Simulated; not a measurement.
# SiW2: a trial structure relaxed, part 3 of 4

Aim: relax SiW2 from this start, cuprite type (Pn-3m, No. 224), and see where it ends.

DFT PBE, scalar-relativistic, plane waves, PAW. Earlier steps stand in the parts before.

### 4 The relaxation


Input file input.yaml:

```yaml
crystal:
  lattice:
    - [5.1156146978, 0.0, 0.0]
    - [0.0, 5.1156146978, 0.0]
    - [0.0, 0.0, 5.1156146978]
  atoms:
    - { symbol: Si, position: [0.0, 0.0, 0.0] }
    - { symbol: Si, position: [0.5, 0.5, 0.5] }
    - { symbol: W, position: [0.25, 0.25, 0.25] }
    - { symbol: W, position: [0.25, 0.75, 0.75] }
    - { symbol: W, position: [0.75, 0.75, 0.25] }
    - { symbol: W, position: [0.75, 0.25, 0.75] }
basis:
  ecutwfc: 420
kpoints:
  mp_grid: { grid: [8, 8, 8] }
hamiltonian:
  xc: pbe
scf:
  occupations: { method: gaussian, width: 0.1 }
output:
  forces: true
  stress: true
  eigenvalues: true
  write_density: true
  write_potential: true
  elf: true
  volumetric_format: npy
relax:
  adjacent_minimum: "off"
  f_tol: 0.01
  max_steps: 80
  cell: { stress_tol: 0.05 }
```

Command:

```console
$ dft run input.yaml --threads 1 --pin off --max-ram 2560MiB --backend cpu --events-out ev --progress --plain --runs-dir out
```

The log of the run, shortened:

```text
Warning: RAYON_NUM_THREADS=1 ignored (pool sized by the plan → 1); use --threads N
[...]
Pseudopotentials: kind: paw
Pseudopotential: Si, paw, valence charge 4, recommended cutoff 420 eV (normal), Si.paw
Pseudopotential: W, paw, valence charge 14, recommended cutoff 420 eV (normal), W.paw
Functional definition: PBE
[...]
Crystal: 6 atoms, lattice volume = 133.873 Å³
[...]
  F+E_penalty+E_count = -42793.28549283 eV   max|allowed force component| = 2.384e-29 eV/Å   (the final SCF, on the basis selected at the relaxed cell)
  cell:  # Å, volume = 133.8731 Å³
    - [5.1156146978, 0.0, 0.0]
    - [0.0, 5.1156146978, 0.0]
    - [0.0, 0.0, 5.1156146978]
  atoms:
    - { symbol: Si, position: [0.0, 0.0, 0.0] }
    - { symbol: Si, position: [0.5, 0.5, 0.5] }
    - { symbol: W, position: [0.25, 0.25, 0.25] }
    - { symbol: W, position: [0.25, 0.75, 0.75] }
    - { symbol: W, position: [0.75, 0.75, 0.25] }
    - { symbol: W, position: [0.75, 0.25, 0.75] }
```

Wall time 48 s (1 thread of Intel Xeon Platinum 8259CL at 2.50GHz (Skylake/Cascade Lake), shared host); peak memory 0.51 GiB.

Relaxation path:

```
step  E - E(step 1) (eV/cell)  largest force component (eV/Å)  pressure (GPa)  volume (Å³)
   1                   0.0000                          0.0000           -0.04       133.87
   2                   0.0000                          0.0000           -0.04       133.87
```

Step 1 is the start. Step 2 repeats the geometry before it on a plane-wave basis chosen anew for that cell, so its energy need not be comparable with the rows above.

|  | before | after | change |
| --- | --- | --- | --- |
| a (Å) | 5.116 | 5.116 | 0.0 % |
| b (Å) | 5.116 | 5.116 | 0.0 % |
| c (Å) | 5.116 | 5.116 | 0.0 % |
| volume (Å³/atom) | 22.31 | 22.31 | 0.0 % |
| shortest distance (Å) | 2.215 | 2.215 | 0.0 % |
| space group (0.01 Å) | Pn-3m | Pn-3m | same |

Forces and stress were held to the start's 48 operations: a distortion of lower symmetry was not tested.

Density in a lattice plane of the grid's cell (edges 5.12 and 5.12 Å, at 0.250 of the third edge), which holds W.

Ten even steps from ' ' (0.05 e/Å³) to '@' (5.18 e/Å³):
```
                                    ....        
                              ..::------::..    
                            ..::++##%%##++--..  
                            ::++%%@@@@@@%%++::  
                            ::**@@@@%%@@@@**::  
                            ::++%%@@@@@@%%++::  
                            ..--++##%%##++::..  
                              ..::------::..    
                                  ....          
                                                
            ....                                
      ..::------::..                            
    ..::++##%%##++--..                          
    ::++%%@@@@@@%%++::                          
    ::**@@@@%%@@@@**::                          
    ::++%%@@@@@@%%++::                          
    ..--++##%%##++::..                          
      ..::------::..                            
          ....                                  
                                                
```
Columns run along the first of these edges and rows up along the second, over one cell in 24 and 20 even steps from the bottom left corner. Atoms in the plane (fractional): W at (0.25, 0.25), W at (0.75, 0.75).

ELF in the same plane.

Ten even steps from ' ' (0.08) to '@' (0.71):
```
%%%%##**==::::..::::======--::..::::::::::--++##
**##**++--::....::::----::::::--++####**++----++
==++==--::..    ....::::....--##@@@@@@@@@@**----
::----::..        ..........++@@@@**==**@@%%==::
..::::..          ..::::..::++@@%%--  --%%@@++::
........        ..::----::::==%%@@**==**@@@@++..
..::::....    ..::--==++==----**@@@@@@@@@@##--..
::----::::....::--++**##**++----++**####++--::::
======::::..::::==**##%%%%##++--::::::::::..::--
++==--::......::--++##%%@@%%##++--::......::--==
==--::..::::::::::--++##%%%%##**==::::..::::====
::::::--++####**++----++**##**++--::....::::----
....--##@@@@@@@@@@**----==++==--::..    ....::::
....++@@@@**==**@@%%==::::----::..        ......
..::++@@%%--  --%%@@++::..::::..          ..::::
::::==%%@@**==**@@@@++..........        ..::----
==----**@@@@@@@@@@##--....::::....    ..::--==++
**++----++**####++--::::::----::::....::--++**##
%%##++--::::::::::..::--======::::..::::==**##%%
@@%%##++--::......::--==++==--::......::--++##%%
```
Columns run along the first of these edges and rows up along the second, over one cell in 24 and 20 even steps from the bottom left corner. Atoms in the plane (fractional): W at (0.25, 0.25), W at (0.75, 0.75).

Both are smooth fields of the valence electrons: close to the nuclei they are not physical.

Outside the cores ELF peaks at 0.74 beside Si, off the lines to its neighbours, 1.0 Å from Si.

### 5 Changed: occupations.method cold, occupations.width 0.3

Edit input.yaml of step 4 so:

```diff
@@ -19,15 +19,6 @@
 scf:
-  occupations: { method: gaussian, width: 0.1 }
+  occupations: { method: cold, width: 0.3 }
 output:
   forces: true
+  eigenvalues: true
   stress: true
-  eigenvalues: true
-  write_density: true
-  write_potential: true
-  elf: true
-  volumetric_format: npy
-relax:
-  adjacent_minimum: "off"
-  f_tol: 0.01
-  max_steps: 80
-  cell: { stress_tol: 0.05 }
```

Command:

```console
$ dft run input.yaml --threads 1 --pin off --max-ram 2560MiB --backend cpu --events-out ev --progress --plain --runs-dir out
```

The log of the run, shortened:

```text
Warning: RAYON_NUM_THREADS=1 ignored (pool sized by the plan → 1); use --threads N
[...]
Pseudopotentials: kind: paw
Pseudopotential: Si, paw, valence charge 4, recommended cutoff 420 eV (normal), Si.paw
Pseudopotential: W, paw, valence charge 14, recommended cutoff 420 eV (normal), W.paw
Functional definition: PBE
[...]
Crystal: 6 atoms, lattice volume = 133.873 Å³
[...]
  atom   3  W      0.00000000    -0.00000000     0.00000000
  atom   4  W      0.00000000    -0.00000000     0.00000000
  atom   5  W      0.00000000    -0.00000000    -0.00000000
  atom   6  W      0.00000000     0.00000000     0.00000000
[...]
--- Stress (GPa, compression-positive) ---
       -0.014886       0.000000       0.000000
       -0.000000      -0.014886       0.000000
        0.000000       0.000000      -0.014886
  P = ⅓ Tr σ = -0.0149 GPa (-0.149 kbar)
--- Band table (eV; the first three rows and the last of 35) ---
[...]
```

Run time: 16 s. Hardware: 1 thread of Intel Xeon Platinum 8259CL at 2.50GHz (Skylake/Cascade Lake), shared host; peak memory 0.48 GiB.

| run | ending | energy change | pressure (GPa) | gap (eV) | force (eV/Å) | cycles | time |
| --- | --- | --- | --- | --- | --- | --- | --- |
| step 4 | converged | 0 | 0.0 | 0.00 | 0.00 | - | 48 s |
| variant | converged | +0.4 meV/atom (σ→0) | 0.0 | 0.00 | 0.00 | 6 | 16 s |

Changing the smearing leaves the energy as it was (+0.4 meV/atom).

### 6 Reference for the rattle test

Edit input.yaml of step 4 so:

```diff
@@ -15,3 +15,3 @@
 kpoints:
-  mp_grid: { grid: [8, 8, 8] }
+  mp_grid: { grid: [6, 6, 6] }
 hamiltonian:
@@ -24,10 +24 @@
   eigenvalues: true
-  write_density: true
-  write_potential: true
-  elf: true
-  volumetric_format: npy
-relax:
-  adjacent_minimum: "off"
-  f_tol: 0.01
-  max_steps: 80
-  cell: { stress_tol: 0.05 }
```

Command:

```console
$ dft run input.yaml --threads 1 --pin off --max-ram 2560MiB --backend cpu --events-out ev --progress --plain --runs-dir out
```

The log of the run, shortened:

```text
[...]
SCF converged after 6 iterations
Free energy (F): -42793.271249 eV
[...]
E sigma→0 (E₀):  -42793.238193 eV
Entropy (-TS):   -0.066112 eV (-11.019 meV/atom)
Fermi energy:    11.236605 eV
[...]
--- Forces (eV/Å), atoms counted from 1 ---
  atom   1  Si     0.00000000    -0.00000000    -0.00000000
  atom   2  Si     0.00000000    -0.00000000    -0.00000000
  atom   3  W      0.00000000     0.00000000     0.00000000
  atom   4  W      0.00000000     0.00000000    -0.00000000
  atom   5  W      0.00000000     0.00000000     0.00000000
  atom   6  W      0.00000000    -0.00000000     0.00000000
[...]
--- Stress (GPa, compression-positive) ---
        0.039559      -0.000000       0.000000
       -0.000000       0.039559       0.000000
        0.000000       0.000000       0.039559
  P = ⅓ Tr σ = 0.0396 GPa (0.396 kbar)
--- Band table (eV; the first three rows and the last of 20) ---
[...]
```

Wall time 7.3 s (1 thread of Intel Xeon Platinum 8259CL at 2.50GHz (Skylake/Cascade Lake), shared host); peak memory 0.46 GiB.

[end of part 3 of 4]
